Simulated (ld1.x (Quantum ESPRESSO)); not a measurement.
# Gold: generating and testing a PAW potential

Task: generate the file, and judge it by its errors in other configurations, its logarithmic derivatives, its ghosts and its cutoff.

The numbers are computed with ld1.x (Quantum ESPRESSO) 7.5 (PBE, scalar-relativistic, spin-unpolarised reference atom).

## Step 1: The atom and the settings

Typed settings, in words:

| Property | Result |
| --- | --- |
| element | gold (Au, Z = 79) |
| type | PAW |
| frozen core | [Kr] 4d10 4f14 |
| valence charge | 19 |
| reference configuration | 5s2 5p6 5d10 6s1 6p0 |
| partial waves | 5s (bound): rcut 1.35, rcutus 1.55 bohr; 6s (bound): rcut 1.35, rcutus 1.55 bohr; 5p (bound): rcut 1.40, rcutus 1.90 bohr; 6p (bound, empty): rcut 1.40, rcutus 1.90 bohr; 5d (bound): rcut 2.05, rcutus 2.20 bohr; 5d channel at 0.25 Ry: rcut 2.05, rcutus 2.20 bohr |
| local potential | all-electron potential smoothed inside 1.40 bohr (lloc = -1) |
| core correction | not asked for |
| augmentation charge | PSQ, inside the norm-conserving radii |

The outer shells as boxes (Hund's rule for the drawing; the calculation is spin-unpolarised):

```
[Kr] core
4d [↑↓][↑↓][↑↓][↑↓][↑↓]
4f [↑↓][↑↓][↑↓][↑↓][↑↓][↑↓][↑↓]
5s [↑↓]
5p [↑↓][↑↓][↑↓]
5d [↑↓][↑↓][↑↓][↑↓][↑↓]
6s [↑ ]
6p [  ][  ][  ]
```

An earlier all-electron run gives the scale for the radii.

All-electron outer shells of the reference configuration (PBE, scalar-relativistic, ld1.x):

```
shell  level (eV)  outermost node (bohr)  outermost maximum (bohr)
   4d     -325.90                   0.20                      0.41
   5s     -108.37                   0.48                      0.84
   4f      -81.12                      –                      0.37
   5p      -59.78                   0.52                      0.96
   5d       -6.88                   0.56                      1.21
   6s       -5.76                   1.11                      2.32
   6p       -0.77                   1.32                      3.64
```

## Step 2: Generation

Au.in

```
 &input
   title='Au', zed=79., rel=1, dft='PBE', iswitch=3,
   config='[Xe] 4f14 5d10 6s1 6p0',
   nld=3, rlderiv=2.40, eminld=-10.0, emaxld=5.0, deld=0.04
 /
 &inputp
   pseudotype=3, lpaw=.true., tm=.true., lloc=-1, rcloc=1.40,
   nlcc=.false.,
   which_augfun='PSQ', rmatch_augfun_nc=.true.,
   file_pseudopw='Au.UPF', file_wfcaegen='ae.wfc', file_wfcncgen='nc.wfc', file_beta='beta', file_chi='chi', file_wfcusgen='us.wfc'
 /
6
5S  1  0   2.00   0.00  1.35  1.55  0.0
6S  2  0   1.00   0.00  1.35  1.55  0.0
5P  2  1   6.00   0.00  1.40  1.90  0.0
6P  3  1   0.00   0.00  1.40  1.90  0.0
5D  3  2  10.00   0.00  2.05  2.20  0.0
5D  3  2   0.00   0.25  2.05  2.20  0.0
 &test
   configts(1)='5s2 5p6 5d10 6s1 6p0'
 /
```

On the command line:

```
$ ld1.x < Au.in > Au.out
```

What the program wrote to Au.out (without the banner and most projector matrices):

```text
     Program LD1 v.7.5
     --------------------------- All-electron run ----------------------------

     Au
     scalar relativistic calculation

     atomic number is 79.00
     dft =PBE   lsd =0 sic =0 latt =0  beta=0.20 tr2=1.0E-14
     Exchange-correlation= PBE
                           (   1   4   3   4   0   0   0)
     mesh =1279 r(mesh) = 100.03820 a.u. xmin = -7.00 dx = 0.01250
     1 Ry =  13.60569312 eV, c = 137.03599908

     n l     nl                  e(Ry)          e(Ha)          e(eV)
     1 0     1S 1( 2.00)     -5937.8510     -2968.9255    -80788.5789
     2 0     2S 1( 2.00)     -1047.6448      -523.8224    -14253.9334
     2 1     2P 1( 6.00)      -905.5357      -452.7678    -12320.4405
     3 0     3S 1( 2.00)      -247.2699      -123.6349     -3364.2783
     3 1     3P 1( 6.00)      -206.0597      -103.0298     -2803.5848
     4 0     4S 1( 2.00)       -53.6700       -26.8350      -730.2170
     4 1     4P 1( 6.00)       -40.1602       -20.0801      -546.4072
     3 2     3D 1(10.00)      -162.0868       -81.0434     -2205.3027
     5 0     5S 1( 2.00)        -7.9649        -3.9825      -108.3683
     5 1     5P 1( 6.00)        -4.3939        -2.1969       -59.7817
     4 2     4D 1(10.00)       -23.9531       -11.9765      -325.8979
     4 3     4F 1(14.00)        -5.9624        -2.9812       -81.1221
     5 2     5D 1(10.00)        -0.5054        -0.2527        -6.8769
     6 0     6S 1( 1.00)        -0.4235        -0.2117        -5.7619
     6 1     6P 1( 0.00)        -0.0566        -0.0283        -0.7702

     final scf error:  3.7E-15 reached in  36 iterations

     Etot =  -38023.750736 Ry,  -19011.875368 Ha, -517339.483893 eV

     Ekin =   42555.914499 Ry,   21277.957249 Ha,  579002.713236 eV
     Encl =  -94627.523971 Ry,  -47313.761986 Ha,-1287473.052139 eV
     Eh   =   14772.435361 Ry,    7386.217681 Ha,  200989.222207 eV
     Exc  =    -724.576625 Ry,    -362.288312 Ha,   -9858.367198 eV

     normalization and overlap integrals

     s(1S/1S) =  1.000000  <r> =   0.0169  <r2> =    0.0004  r(max) =   0.0104
     s(2S/2S) =  1.000000  <r> =   0.0711  <r2> =    0.0060  r(max) =   0.0604
     s(2P/2P) =  1.000000  <r> =   0.0642  <r2> =    0.0050  r(max) =   0.0501
     s(3S/3S) =  1.000000  <r> =   0.1838  <r2> =    0.0386  r(max) =   0.1704
     s(3P/3P) =  1.000000  <r> =   0.1851  <r2> =    0.0397  r(max) =   0.1683
     s(4S/4S) =  1.000000  <r> =   0.4070  <r2> =    0.1869  r(max) =   0.3841
     s(4P/4P) =  1.000000  <r> =   0.4335  <r2> =    0.2136  r(max) =   0.4038
     s(3D/3D) =  1.000000  <r> =   0.1677  <r2> =    0.0329  r(max) =   0.1378
     s(5S/5S) =  1.000000  <r> =   0.9270  <r2> =    0.9644  r(max) =   0.8441
     s(5P/5P) =  1.000000  <r> =   1.0731  <r2> =    1.3040  r(max) =   0.9565
     s(4D/4D) =  1.000000  <r> =   0.4584  <r2> =    0.2428  r(max) =   0.4088
     s(4F/4F) =  1.000000  <r> =   0.4987  <r2> =    0.3015  r(max) =   0.3746
     s(5D/5D) =  1.000000  <r> =   1.6193  <r2> =    3.1846  r(max) =   1.2129
     s(6S/6S) =  1.000000  <r> =   2.8675  <r2> =    9.5123  r(max) =   2.3234
     s(6P/6P) =  1.000000  <r> =   5.0740  <r2> =   31.4105  r(max) =   3.6439

     ------------------------ End of All-electron run ------------------------

     --------------------- Generating PAW atomic setup --------------------

      Generating local potential from pseudized AE potential:
      Matching radius rcloc =   1.4000

      Local pseudo, rcloc= 1.392 Estimated cut-off energy=    13.19 Ry

      Computing core charge for PAW:

       r > 0.74 : true rho core
       r < 0.74 : rho core = a sin(br)/r    a=  54.11  b=   3.64

      Integrated core pseudo-charge :  14.45
      Wfc-us  5S rcutus= 1.538  Estimated cut-off energy=    23.74 Ry
      Wfc-us  6S rcutus= 1.538  Estimated cut-off energy=    47.77 Ry
      Wfc-us  5P rcutus= 1.879  Estimated cut-off energy=    24.81 Ry
      Wfc-us  6P rcutus= 1.879  Estimated cut-off energy=    46.12 Ry
      Wfc-us  5D rcutus= 2.183  Estimated cut-off energy=    24.69 Ry
      Wfc-us  5D rcutus= 2.183  Estimated cut-off energy=    33.90 Ry

     Required augmentation: PSQ   radius:    2.200000

     Q pseudized with Bessel functions
     Expected ecutrho=     166.0568 due to l1=  1   l2=  2

     Estimated PAW energy = -962.441683 Ryd

     The PAW screened D coefficients
    16.38522     8.49935     0.00000     0.00000     0.00000     0.00000
     8.49935     3.93308     0.00000     0.00000     0.00000     0.00000
     0.00000     0.00000    -0.01850     1.76313     0.00000     0.00000
     0.00000     0.00000     1.76313     0.86030     0.00000     0.00000
     0.00000     0.00000     0.00000     0.00000    -0.16456     0.01142
     0.00000     0.00000     0.00000     0.00000     0.01142     0.06386

     The PAW descreened D coefficients (US)
     2.79189    -0.22655     0.00000     0.00000     0.00000     0.00000
    -0.22655    -0.76072     0.00000     0.00000     0.00000     0.00000
     0.00000     0.00000     4.22808    -0.13644     0.00000     0.00000
     0.00000     0.00000    -0.13644    -2.44470     0.00000     0.00000
     0.00000     0.00000     0.00000     0.00000     5.19414     3.16357
     0.00000     0.00000     0.00000     0.00000     3.16357     1.87826

     ------------------- End of pseudopotential generation -------------------

     [... the all-electron block is printed once more ...]


     Computing logarithmic derivative in   2.39725
     Computing logarithmic derivative in   2.39725
     Computing the partial wave expansion
     R is outside the sphere for l=    0 j= 0.00
     R is outside the sphere for l=    0 j= 0.00
     R is outside the sphere for l=    1 j= 0.00
     R is outside the sphere for l=    1 j= 0.00
     R is outside the sphere for l=    2 j= 0.00
     R is outside the sphere for l=    2 j= 0.00

     ---------------------- Testing the pseudopotential ----------------------

     Au
     scalar relativistic calculation

     atomic number is 79.00   valence charge is 19.00
     dft = SLA  PW   PBX  PBC   lsd =0 sic =0 latt =0  beta=0.20 tr2=1.0E-14
     mesh =1279 r(mesh) = 100.03820 xmin = -7.00 dx = 0.01250

     n l     nl             e AE (Ry)        e PS (Ry)    De AE-PS (Ry)
     1 0     5S   1( 2.00)       -7.96492       -7.96487       -0.00005
     2 1     5P   1( 6.00)       -4.39388       -4.39384       -0.00004
     3 2     5D   1(10.00)       -0.50544       -0.50543       -0.00002
     2 0     6S   1( 1.00)       -0.42349       -0.42349       -0.00001
     3 1     6P   1( 0.00)       -0.05661       -0.05660       -0.00000

     eps = 5.0E-15  iter = 12

     Etot =  -38023.750736 Ry,  -19011.875368 Ha, -517339.483893 eV
     Etotps =  -962.441662 Ry,    -481.220831 Ha,  -13094.685900 eV

     Ekin =     460.523152 Ry,     230.261576 Ha,    6265.736682 eV
     Encl =    -932.014578 Ry,    -466.007289 Ha,  -12680.704332 eV
     Ehrt =     233.626552 Ry,     116.813276 Ha,    3178.651167 eV
     Ecxc =    -724.576788 Ry,    -362.288394 Ha,   -9858.369417 eV

     ---------------------- End of pseudopotential test ----------------------
```

Run time: 3.7 s. Hardware: 1 thread of Neoverse-V2, shared host. (Generation and the later configuration tests together.)

Partial waves on a coarse radial grid (AE all-electron, PS pseudo):

| r (bohr) | 5s AE | 5s PS |
| --- | --- | --- |
| 0.110 | 0.3709 | 0.3730 |
| 0.220 | -0.1370 | 0.7182 |
| 0.330 | -0.6939 | 1.0110 |
| 0.440 | -0.2505 | 1.2325 |
| 0.550 | 0.4492 | 1.3718 |
| 0.660 | 0.9614 | 1.4263 |
| 0.770 | 1.2056 | 1.4023 |
| 0.880 | 1.2417 | 1.3130 |
| 0.990 | 1.1522 | 1.1765 |
| 1.100 | 1.0029 | 1.0131 |
| 1.210 | 0.8369 | 0.8425 |
| 1.320 | 0.6784 | 0.6808 |
| 1.430 | 0.5385 | 0.5389 |
| 1.540 | 0.4210 | 0.4210 |
| 1.650 | 0.3254 | 0.3254 |
| 1.760 | 0.2493 | 0.2493 |
| 1.870 | 0.1897 | 0.1897 |
| 1.980 | 0.1435 | 0.1435 |
| 2.090 | 0.1082 | 0.1082 |
| 2.200 | 0.0812 | 0.0812 |
| 2.310 | 0.0608 | 0.0608 |
| 2.420 | 0.0454 | 0.0454 |
| 2.530 | 0.0339 | 0.0339 |
| 2.640 | 0.0252 | 0.0252 |
| 2.750 | 0.0187 | 0.0187 |
| 2.860 | 0.0139 | 0.0139 |

(Part 1 of 2 ends here.)
